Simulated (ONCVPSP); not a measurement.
# An ONCV potential for osmium, from input to tests

Task: generate the file, and judge it by its errors in other configurations, its logarithmic derivatives, its ghosts and its cutoff.

The numbers are computed with ONCVPSP 4.0.1.1 (patched build) (PBE, scalar-relativistic, spin-unpolarised reference atom).

### 1 Settings

Typed settings, in words:

| Quantity | Value |
| --- | --- |
| element | osmium (Os, Z = 76) |
| type | optimised norm-conserving Vanderbilt (ONCV) |
| frozen core | [Kr] 4d10 4f14 |
| valence charge | 16 |
| reference configuration | 5s2 5p6 5d7 6s1 |
| partial waves | 5s+6s: rc 1.90 bohr, ncon 4, nbas 7, qcut 7.1 1/bohr, 2 projectors; 5p: rc 1.20 bohr, ncon 5, nbas 8, qcut 8 1/bohr, 3 projectors, debl 0.8 Ha; 5d: rc 1.90 bohr, ncon 4, nbas 9, qcut 7.5 1/bohr, 1 projector |
| local potential | polynomial inside 1.05 bohr (lpopt 5, dvloc0 -1 Ha) |
| core correction | Teter function, fcfact 4.75, rcfact 1.65 |

An earlier all-electron run gives the scale for the radii.

All-electron outer shells of the reference configuration (PBE, scalar-relativistic, ld1.x):

```
shell  level (eV)  outermost node (bohr)  outermost maximum (bohr)
   5s      -89.19                   0.51                      0.91
   4f      -49.54                      –                      0.40
   5p      -48.63                   0.55                      1.03
   6s       -5.43                   1.21                      2.54
   5d       -4.70                   0.60                      1.38
   6p       -0.99                   1.45                      3.79
```

### 2 The generation run

The input, Os.dat:

```
# ATOM AND REFERENCE CONFIGURATION
# atsym  z   nc   nv     iexc    psfile
  Os 76.00   10    4        4      upf
#
#   n    l    f
    1    0    2.00
    2    0    2.00
    2    1    6.00
    3    0    2.00
    3    1    6.00
    3    2   10.00
    4    0    2.00
    4    1    6.00
    4    2   10.00
    4    3   14.00
    5    0    2.00
    5    1    6.00
    5    2    7.00
    6    0    1.00
#
# PSEUDOPOTENTIAL AND OPTIMIZATION
# lmax
    2
#
#   l,   rc,      ep,       ncon, nbas, qcut
    0    1.90    0.00    4    7    7.10
    1    1.20    0.00    5    8    8.00
    2    1.90    0.00    4    9    7.50
#
# LOCAL POTENTIAL
# lloc, lpopt,  rc(5),   dvloc0
    4    5    1.05   -1.00
#
# VANDERBILT-KLEINMAN-BYLANDER PROJECTORs
# l, nproj, debl
    0    2    2.10
    1    3    0.80
    2    1    1.30
#
# MODEL CORE CHARGE
# icmod, fcfact, rcfact
    3    4.75    1.65
#
# LOG DERIVATIVE ANALYSIS
# epsh1, epsh2, depsh
   -5.00    5.00    0.04
#
# OUTPUT GRID
# rlmax, drl
    6.00    0.01
#
# TEST CONFIGURATIONS
# ncnf
    4
# nvcnf
#   n    l    f
    4
    5    0    2.00
    5    1    6.00
    5    2    6.00
    6    0    2.00
#
    4
    5    0    2.00
    5    1    6.00
    5    2    6.00
    6    0    1.00
#
    4
    5    0    2.00
    5    1    6.00
    5    2    6.00
    6    0    0.00
#
    5
    5    0    2.00
    5    1    6.00
    5    2    6.00
    6    0    1.00
    6    1    1.00
#
```

On the command line:

```
$ oncvpsp.x < Os.dat > Os.out
```

The output, Os.out (without the consistency checks and plot data):

```text
ONCVPSP  (Optimized Norm-Conservinng Vanderbilt PSeudopotential)
scalar-relativistic version 4.0.1.1, modified

#   n    l    f        energy (Ha)
    1    0    2.00    -2.7149866E+03
    2    0    2.00    -4.7275863E+02
    2    1    6.00    -4.1158930E+02
    3    0    2.00    -1.0994949E+02
    3    1    6.00    -9.1992084E+01
    3    2   10.00    -7.1948510E+01
    4    0    2.00    -2.3133078E+01
    4    1    6.00    -1.7244417E+01
    4    2   10.00    -9.9377235E+00
    4    3   14.00    -1.8206240E+00
    5    0    2.00    -3.2776435E+00
    5    1    6.00    -1.7872058E+00
    5    2    7.00    -1.7288685E-01
    6    0    1.00    -1.9957537E-01

Reference configufation results
  iterations    30
  all-electron total energy (Ha)   -1.72538417D+04

Begin loop to  construct optimized pseudo wave functions
and semi-local pseudopoentials for all angular momenta

Calculating optimized projector #   1

 for l=   0

    Fraction of norm inside rc  0.986251
    Optimizing pswf for qcut=   7.09 a_B^-1,  ecut=  25.16 Ha
    Residual kinetic energy error=  3.73D-07 Ha

    Energy error per electron        Cutoff
         Ha          eV             Ha
         0.01000     0.27211        8.10
         0.00100     0.02721       15.24
         0.00010     0.00272       18.89
         0.00001     0.00027       21.67

Calculating optimized projector #   2

 for l=   0

    Fraction of norm inside rc  0.117758
    Optimizing pswf for qcut=   7.09 a_B^-1,  ecut=  25.16 Ha
    Residual kinetic energy error=  2.16D-06 Ha

    Energy error per electron        Cutoff
         Ha          eV             Ha
         0.01000     0.27211        5.52
         0.00100     0.02721       15.45
         0.00010     0.00272       19.83
         0.00001     0.00027       23.06

WARNING wellstate: negative energy specified for n= 6 l=  1
WARNING scattering state with energy  0.25000000
WARNING will be used for the first projector

   Wellstate for l =  1  n =  6
     eigenvalue =   0.2500
     asymptotic potential =   0.7500
     half-point radius =  3.8016

   Wellstate for l =  1  n =  7
     eigenvalue =   1.0500
     asymptotic potential =   1.5500
     half-point radius =  4.5337

Calculating optimized projector #   1

 for l=   1

    Fraction of norm inside rc  0.576007
    Optimizing pswf for qcut=   7.98 a_B^-1,  ecut=  31.86 Ha
    Residual kinetic energy error=  3.51D-03 Ha

    Energy error per electron        Cutoff
         Ha          eV             Ha
         0.01000     0.27211       27.56
         0.00100     0.02721       55.21
         0.00010     0.00272      116.15
         0.00001     0.00027      136.64

Calculating optimized projector #   2

 for l=   1

    Fraction of norm inside rc  0.060223
    Optimizing pswf for qcut=   7.98 a_B^-1,  ecut=  31.86 Ha
    Residual kinetic energy error=  7.38D-04 Ha

    Energy error per electron        Cutoff
         Ha          eV             Ha
         0.01000     0.27211       19.95
         0.00100     0.02721       30.52
         0.00010     0.00272      102.87
         0.00001     0.00027      172.52

Calculating optimized projector #   3

 for l=   1

    Fraction of norm inside rc  0.041043
    Optimizing pswf for qcut=   7.98 a_B^-1,  ecut=  31.86 Ha
    Residual kinetic energy error=  6.43D-04 Ha

    Energy error per electron        Cutoff
         Ha          eV             Ha
         0.01000     0.27211       19.20
         0.00100     0.02721       30.01
         0.00010     0.00272       84.89
         0.00001     0.00027      161.17

Calculating optimized projector #   1

 for l=   2

    Fraction of norm inside rc  0.594982
    Optimizing pswf for qcut=   7.49 a_B^-1,  ecut=  28.05 Ha
    Residual kinetic energy error=  1.44D-07 Ha

    Energy error per electron        Cutoff
         Ha          eV             Ha
         0.01000     0.27211       12.94
         0.00100     0.02721       17.11
         0.00010     0.00272       20.77
         0.00001     0.00027       23.67

Construct Vanderbilt / Kleinmman-Bylander projectors

B matrix Hermiticity error, ll=   0
   1   2    4.4603E-04

  Orthonormal projector coefficients  1.5289E+01  2.2090E+00

B matrix Hermiticity error, ll=   1
   1   2    3.0785E-04
   1   3   -3.7802E-04
   2   3    4.1429E-05

  Orthonormal projector coefficients -1.2950E+02  1.5847E+01  2.5235E+00

Model core correction analysis
  based on d2Exc/dn_idn_j

d2excae - all-electron derivatives

   -2.918188D-02   -2.513687D-02   -1.099795D-02   -1.487697D-03
   -2.513691D-02   -2.482160D-02   -1.428586D-02   -2.286140D-03
   -1.099799D-02   -1.428589D-02   -1.700799D-02   -1.186171D-02
   -1.487618D-03   -2.285825D-03   -1.186021D-02   -2.479176D-02

d2excps - pseudofunction derivatives with no core correction

   -5.914055D-02   -3.156731D-02   -1.262639D-02   -3.964649D-03
   -3.156746D-02   -3.175668D-02   -1.640670D-02   -2.660399D-03
   -1.262648D-02   -1.640686D-02   -1.767116D-02   -1.203101D-02
   -3.967939D-03   -2.660109D-03   -1.202949D-02   -2.503933D-02

rms 2nd derivative error    8.123060E-03

rmatch, rhocmatch    0.8737   13.8213

Teter function model core charge with specified parameters

d2excps - pseudofunction derivatives with core correction

   -2.346966D-02   -1.785896D-02   -8.270929D-03   -1.604190D-03
   -1.785893D-02   -1.994577D-02   -1.201111D-02   -2.164423D-03
   -8.270894D-03   -1.201108D-02   -1.542962D-02   -1.177946D-02
   -1.604117D-03   -2.164135D-03   -1.177792D-02   -2.469362D-02

rms 2nd derivative error    3.447230E-03

Pseudoatom total energy  -92.768703

Diagnostic tests using Vanderbilt-Kleinman-Bylander pseudopotentials
  1 or more projectors used as specified by nproj input data

   l    rcore       rmatch      e in        delta e   norm test  slope test

   0   1.9015681   1.9593038  -3.2776435   0.0000019   1.0002299   1.0002051
   0   1.9015681   1.9593038  -0.1995754   0.0000013   1.0000364   1.0000314

   1   1.2068835   1.2435271  -1.7872058  -0.0000277   1.0001906   1.0002362
   1   1.2068835   1.2435271   0.2500000   0.0000079   1.0004745   1.0004745
   1   1.2068835   1.2435271   1.0500000   0.0000103   1.0005455   1.0005455

   2   1.9015681   1.9593038  -0.1728869  -0.0000008   1.0000002   1.0000060

 Testing for bound ghosts
   n   l    E NL Schr. Eq   E Basis Diag.   E Cutoff

   1   0       -3.277642       -3.277628     53.02
   2   0       -0.199574       -0.177568     53.02

       1                      -14.974862    270.89  WARNING - GHOST(-)
   2   1       -1.787234       -1.786377    270.89

   3   2       -0.172888       -0.169730     95.22

 Testing for highly-localized positive-energy ghosts
       l    <radius>/rc     E Basis Diag.   E Cutoff

       0        0.204253        1.047855     53.02  WARNING - GHOST(+)

       1        0.538224       24.988647    270.89  WARNING - GHOST(+)

Test configuration 0

   n   l     f        eae           eps        diff
   1   0  2.0000-2714.98659303
   2   0  2.0000 -472.75862837
   2   1  6.0000 -411.58929631
   3   0  2.0000 -109.94949459
   3   1  6.0000  -91.99208352
   3   2 10.0000  -71.94851008
   4   0  2.0000  -23.13307798
   4   1  6.0000  -17.24441685
   4   2 10.0000   -9.93772352
   4   3 14.0000   -1.82062398
   5   0  2.0000   -3.27764350   -3.27764162    1.88D-06
   5   1  6.0000   -1.78720584   -1.78723358   -2.77D-05
   5   2  7.0000   -0.17288685   -0.17288761   -7.56D-07
   6   0  1.0000   -0.19957537   -0.19957405    1.31D-06

    Total energies and differences
      AE_ref= -1.72538417D+04  AE_tst= -1.72538417D+04  dif=  0.00D+00
      PS_ref= -9.27687035D+01  PS_tst= -9.27687035D+01  dif=  4.41D-13
      PSP excitation error= -4.41D-13

Test configuration 1

   n   l     f        eae           eps        diff
   1   0  2.0000-2715.07338289
   2   0  2.0000 -472.84936549
   2   1  6.0000 -411.67992553
   3   0  2.0000 -110.03926245
   3   1  6.0000  -92.08184394
   3   2 10.0000  -72.03862519
   4   0  2.0000  -23.22249729
   4   1  6.0000  -17.33391857
   4   2 10.0000  -10.02745036
   4   3 14.0000   -1.91018119
   5   0  2.0000   -3.36448080   -3.36208045    2.40D-03
   5   1  6.0000   -1.86832863   -1.86867802   -3.49D-04
   5   2  6.0000   -0.22987448   -0.23039025   -5.16D-04
   6   0  2.0000   -0.22589415   -0.22548578    4.08D-04

    Total energies and differences
      AE_ref= -1.72538417D+04  AE_tst= -1.72538533D+04  dif= -1.17D-02
      PS_ref= -9.27687035D+01  PS_tst= -9.27800941D+01  dif= -1.14D-02
      PSP excitation error= -2.67D-04

Test configuration 2

   n   l     f        eae           eps        diff
   1   0  2.0000-2715.37036965
   2   0  2.0000 -473.14411200
   2   1  6.0000 -411.97472877
   3   0  2.0000 -110.33436812
   3   1  6.0000  -92.37695357
   3   2 10.0000  -72.33356469
   4   0  2.0000  -23.51781572
   4   1  6.0000  -17.62919982
   4   2 10.0000  -10.32261326
   4   3 14.0000   -2.20533468
   5   0  2.0000   -3.66027807   -3.65942645    8.52D-04
   5   1  6.0000   -2.16520566   -2.16535898   -1.53D-04
   5   2  6.0000   -0.51959560   -0.51986867   -2.73D-04
   6   0  1.0000   -0.48294298   -0.48277484    1.68D-04

    Total energies and differences
      AE_ref= -1.72538417D+04  AE_tst= -1.72535014D+04  dif=  3.40D-01
      PS_ref= -9.27687035D+01  PS_tst= -9.24283268D+01  dif=  3.40D-01
      PSP excitation error= -7.66D-05

Test configuration 3

   n   l     f        eae           eps        diff
   1   0  2.0000-2715.70820885
   2   0  2.0000 -473.47894437
   2   1  6.0000 -412.30964734
   3   0  2.0000 -110.66934890
   3   1  6.0000  -92.71194032
   3   2 10.0000  -72.66837248
   4   0  2.0000  -23.85293710
   4   1  6.0000  -17.96426499
   4   2 10.0000  -10.65750964
   4   3 14.0000   -2.54008427
   5   0  2.0000   -3.99490762   -3.99688623   -1.98D-03
   5   1  6.0000   -2.50006319   -2.50039631   -3.33D-04
   5   2  6.0000   -0.84242710   -0.84273219   -3.05D-04

    Total energies and differences
      AE_ref= -1.72538417D+04  AE_tst= -1.72528797D+04  dif=  9.62D-01
      PS_ref= -9.27687035D+01  PS_tst= -9.18063518D+01  dif=  9.62D-01
      PSP excitation error= -4.43D-04

Test configuration 4

   n   l     f        eae           eps        diff
   1   0  2.0000-2715.13986694
   2   0  2.0000 -472.91465500
   2   1  6.0000 -411.74519875
   3   0  2.0000 -110.10492879
   3   1  6.0000  -92.14750586
   3   2 10.0000  -72.10418637
   4   0  2.0000  -23.28835533
   4   1  6.0000  -17.39974601
   4   2 10.0000  -10.09319814
   4   3 14.0000   -1.97593097
   5   0  2.0000   -3.43069439   -3.42991737    7.77D-04
   5   1  6.0000   -1.93490415   -1.93519482   -2.91D-04
   5   2  6.0000   -0.29095345   -0.29133470   -3.81D-04
   6   0  1.0000   -0.27051080   -0.27034590    1.65D-04
   6   1  1.0000   -0.07784673   -0.07779673    5.00D-05

    Total energies and differences
      AE_ref= -1.72538417D+04  AE_tst= -1.72536674D+04  dif=  1.74D-01
      PS_ref= -9.27687035D+01  PS_tst= -9.25944201D+01  dif=  1.74D-01
      PSP excitation error= -7.42D-05
```

Run time: 7 s. Hardware: 1 thread of Neoverse-N1, shared host.

The projector energies used in the p channel were -1.787, 0.250, 1.050 Ha; the program set a typed value aside.

All-electron and pseudo partial waves u(r) = r·R(r), from the program's wave files:

| r (bohr) | 5d AE | 5d PS | 5s AE | 5s PS |
| --- | --- | --- | --- | --- |
| 0.095 | 0.2269 | 0.0016 | 0.1358 | 0.1674 |
| 0.190 | 0.0501 | 0.0121 | 0.2375 | 0.3315 |
| 0.285 | -0.2597 | 0.0387 | -0.5011 | 0.4888 |
| 0.380 | -0.3547 | 0.0856 | -0.6085 | 0.6351 |
| 0.475 | -0.2576 | 0.1532 | -0.1947 | 0.7653 |
| 0.570 | -0.0694 | 0.2381 | 0.3407 | 0.8744 |
| 0.665 | 0.1372 | 0.3343 | 0.7761 | 0.9573 |
| 0.760 | 0.3250 | 0.4340 | 1.0489 | 1.0100 |
| 0.855 | 0.4792 | 0.5293 | 1.1727 | 1.0306 |
| 0.950 | 0.5970 | 0.6134 | 1.1849 | 1.0192 |
| 1.045 | 0.6809 | 0.6816 | 1.1243 | 0.9785 |
| 1.140 | 0.7360 | 0.7315 | 1.0225 | 0.9136 |
| 1.235 | 0.7677 | 0.7632 | 0.9023 | 0.8308 |
| 1.330 | 0.7811 | 0.7782 | 0.7787 | 0.7374 |
| 1.425 | 0.7807 | 0.7793 | 0.6609 | 0.6401 |
| 1.520 | 0.7701 | 0.7696 | 0.5538 | 0.5450 |
| 1.615 | 0.7522 | 0.7521 | 0.4593 | 0.4564 |
| 1.710 | 0.7293 | 0.7293 | 0.3778 | 0.3772 |
| 1.805 | 0.7030 | 0.7030 | 0.3088 | 0.3087 |
| 1.900 | 0.6747 | 0.6747 | 0.2511 | 0.2511 |
| 1.995 | 0.6453 | 0.6453 | 0.2033 | 0.2032 |
| 2.090 | 0.6155 | 0.6155 | 0.1640 | 0.1639 |
| 2.185 | 0.5858 | 0.5858 | 0.1319 | 0.1318 |
| 2.280 | 0.5566 | 0.5566 | 0.1058 | 0.1058 |
| 2.375 | 0.5281 | 0.5281 | 0.0847 | 0.0846 |
| 2.470 | 0.5005 | 0.5005 | 0.0676 | 0.0676 |

Densities times 4π (e/bohr³); a dash where the program caps the true core:

| r (bohr) | pseudo valence | true core | model core |
| --- | --- | --- | --- |
| 0.095 | 6.496 | – | 64.75 |
| 0.285 | 6.892 | – | 58 |
| 0.475 | 8.805 | – | 46.41 |
| 0.665 | 11.98 | – | 33.02 |
| 0.855 | 13.52 | 15.99 | 20.7 |
| 1.045 | 11.14 | 3.902 | 11.29 |
| 1.235 | 7.426 | 1.089 | 5.246 |
| 1.425 | 4.516 | 0.3353 | 2.007 |
| 1.615 | 2.691 | 0.1105 | 0.5942 |
| 1.805 | 1.637 | 0.03814 | 0.1186 |
| 1.995 | 1.034 | 0.01366 | 0.0104 |
| 2.185 | 0.6791 | 0.005041 | 6.413e-05 |
| 2.375 | 0.4605 | 0.001906 | 0.001371 |

### 3 Transferability, from the output's test configurations

Energies count from the reference configuration 5s2 5p6 5d7 6s1; the error is all-electron less pseudo.

| valence configuration | charge | ΔE all-electron (eV) | error AE − PS (meV) |
| --- | --- | --- | --- |
| 5s2 5p6 5d6 6s2 | 0 | -0.317 | -7.3 |
| 5s2 5p6 5d6 6s1 | +1 | 9.260 | -2.1 |
| 5s2 5p6 5d6 6s0 | +2 | 26.175 | -12 |
| 5s2 5p6 5d6 6s1 6p1 | 0 | 4.740 | -2.0 |

### 4 Scattering by logarithmic derivatives

Taken from the files of the generation run. The phase is arctan(r·R′/R) of the radial function R, unwrapped, with energies in Ha. A pole is an energy at which the radial function vanishes at the test radius. The pseudo phase is shifted by a multiple of π to meet the all-electron one at the reference energy. Levels narrower than the energy grid can be missing from the poles. The last column is the largest difference on the grid between −0.5 and +0.5 Ha.

```tsv
channel	radius (bohr)	reference (Ha)	poles AE	poles PS	window around the reference with phases within 0.05 rad (Ha)	largest difference near zero (rad)
s	1.92	-0.20	-3.15, 3.84	-3.15, 1.04, 3.92	below 1.0	0.003
p	1.22	-1.79	2.39	2.39	the whole range	0.000
d	1.92	-0.17	0.81	0.79	below 2.2	0.001
```

Phases (rad) along the scan:

| E (Ha) | s AE | s PS | p AE | p PS |
| --- | --- | --- | --- | --- |
| -4.96 | 1.320 | 1.320 | 0.814 | 0.814 |
| -4.48 | 1.282 | 1.282 | 0.638 | 0.638 |
| -4.00 | 1.198 | 1.198 | 0.375 | 0.375 |
| -3.52 | 0.482 | 0.482 | 0.008 | 0.008 |
| -3.04 | -1.646 | -1.646 | -0.402 | -0.402 |
| -2.56 | -1.785 | -1.785 | -0.743 | -0.743 |
| -2.08 | -1.863 | -1.864 | -0.981 | -0.981 |
| -1.60 | -1.949 | -1.950 | -1.140 | -1.140 |
| -1.12 | -2.075 | -2.076 | -1.250 | -1.250 |
| -0.64 | -2.307 | -2.307 | -1.329 | -1.329 |
| -0.16 | -2.811 | -2.811 | -1.390 | -1.390 |
| 0.32 | -3.622 | -3.624 | -1.437 | -1.437 |
| 0.80 | -4.139 | -4.155 | -1.476 | -1.476 |
| 1.28 | -4.374 | -7.493 | -1.509 | -1.509 |
| 1.76 | -4.497 | -7.630 | -1.538 | -1.538 |
| 2.24 | -4.574 | -7.709 | -1.563 | -1.563 |
| 2.72 | -4.627 | -7.763 | -1.587 | -1.587 |
| 3.20 | -4.668 | -7.804 | -1.609 | -1.609 |
| 3.68 | -4.702 | -7.838 | -1.630 | -1.630 |
| 4.16 | -4.732 | -7.869 | -1.651 | -1.651 |
| 4.64 | -4.762 | -7.898 | -1.673 | -1.673 |

### 5 Plane-wave cutoff and ghosts

Read off the output, the cutoffs (Ha) at which the residual kinetic energy of the hardest occupied pseudo-wave falls to 1 and 0.1 mHa per electron: 55 Ha and 116 Ha.

The program's own ghost test: GHOST(-) flagged for p at -407.5 eV; GHOST(+) flagged for s at 28.5 eV, p at 680.0 eV.

Cutoff (Ha) at which the first wave of each channel reaches a given error (Ha per electron):

| error | s | p | d |
| --- | --- | --- | --- |
| 1.0e-02 | 8.1 | 27.6 | 12.9 |
| 3.2e-03 | 12.9 | 32.7 | 15.1 |
| 1.0e-03 | 15.2 | 55.2 | 17.1 |
| 3.2e-04 | 17.2 | 100.2 | 19.0 |
| 1.0e-04 | 18.9 | 116.2 | 20.8 |
| 3.2e-05 | 20.3 | 127.4 | 22.3 |
| 1.0e-05 | 21.7 | 136.6 | 23.7 |

### 6 What came out

| quantity | value |
| --- | --- |
| cutoffs for 1 and 0.1 mHa per electron, occupied waves | 55 Ha and 116 Ha |
| bound ghosts | p at -407.49 eV |
| GHOST(+) flags | s at 29 eV, p at 680 eV |
| largest test error (AE − PS) | -12 meV, for 5s2 5p6 5d6 6s0 |
| largest phase difference near zero energy, channels read | 0.003 rad |
| rms error of d²Exc/dn², without and with the model core | 8.12 and 3.45 mHa |
| projector energies reset by the program | p: -1.787, 0.250, 1.050 Ha |

A bound ghost (p) makes it unfit for use: electrons can fall into a state that the atom doesn't have. By total energies transferability is good: the largest error is 12 meV on 26.2 eV, for 5s2 5p6 5d6 6s0. Atomic tests can pass in spite of a ghost, since they solve only for the levels asked. It counts as hard, with 55 Ha needed at the looser tolerance. At the looser tolerance the 5p wave is the slowest; 5d needs 17 Ha. Near zero energy the phases of the channels with partial waves agree within 0.003 rad. The program also flags highly localised states, GHOST(+) (s, p). 
